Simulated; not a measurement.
## FRb: a ladder of basis sets, step by step

Program: an electronic-structure code through its Python package.

Notebook, run cell by cell (the value of a cell's last expression is shown):

```python
import dft as az
```

```python
geometry_ang = [
    ('Rb', (0.0, 0.0, 0.0)),
    ('F', (0.0, 0.0, 2.675)),
]
molecule = az.Crystal.molecule()
for symbol, xyz in geometry_ang:
    molecule = molecule.atom(symbol, xyz)
```

```python
base = molecule.calculation().functional('hf')
```

```python
energies = {}
for basis in ['def2-SVP', 'def2-SVPD', 'def2-TZVP', 'def2-TZVPP']:
    data = base.basis(gaussian=basis).run().report
    size = data['n_frozen'] + data['n_occupied'][0] + data['n_virtual'][0]
    energies[basis] = (data['reference_energy_ev'] / 27.211386246, data['free_energy_ev'] / 27.211386246)
    print(f'{basis:14s} {size:4d} orbitals  reference {energies[basis][0]:14.6f} Ha  total {energies[basis][1]:14.6f} Ha')
```

    def2-SVP         38 orbitals  reference    -123.170941 Ha  total    -123.170941 Ha
    def2-SVPD        50 orbitals  reference    -123.198418 Ha  total    -123.198418 Ha
    def2-TZVP        64 orbitals  reference    -123.310485 Ha  total    -123.310485 Ha
    def2-TZVPP       71 orbitals  reference    -123.310670 Ha  total    -123.310670 Ha

```python
last = energies['def2-TZVPP'][1]
for basis, (_, total) in energies.items():
    print(f'{basis:14s} lies {27.211386 * (total - last):9.4f} eV above def2-TZVPP')
```

    def2-SVP       lies    3.8022 eV above def2-TZVPP
    def2-SVPD      lies    3.0545 eV above def2-TZVPP
    def2-TZVP      lies    0.0050 eV above def2-TZVPP
    def2-TZVPP     lies    0.0000 eV above def2-TZVPP

Against def2-SVP: def2-SVPD -27.5 mHa, def2-TZVP -139.5 mHa and def2-TZVPP -139.7 mHa. The last step alone is -0.18 mHa (these two sets differ little on atoms other than hydrogen).

What to keep in mind:
- The drop along the ladder measures the basis error, and is no property of the molecule.
- The geometry is a force-field or estimated start, not a minimum of this method, and the last set is no limit. Much of the fall in a total is atomic energy, which cancels in bond and reaction energies.
- def2 sets replace the cores of elements past krypton by effective core potentials.
- It ran for 1.1 s on 1 thread of Arm Neoverse V1 (shared host), peak memory 0.15 GiB.
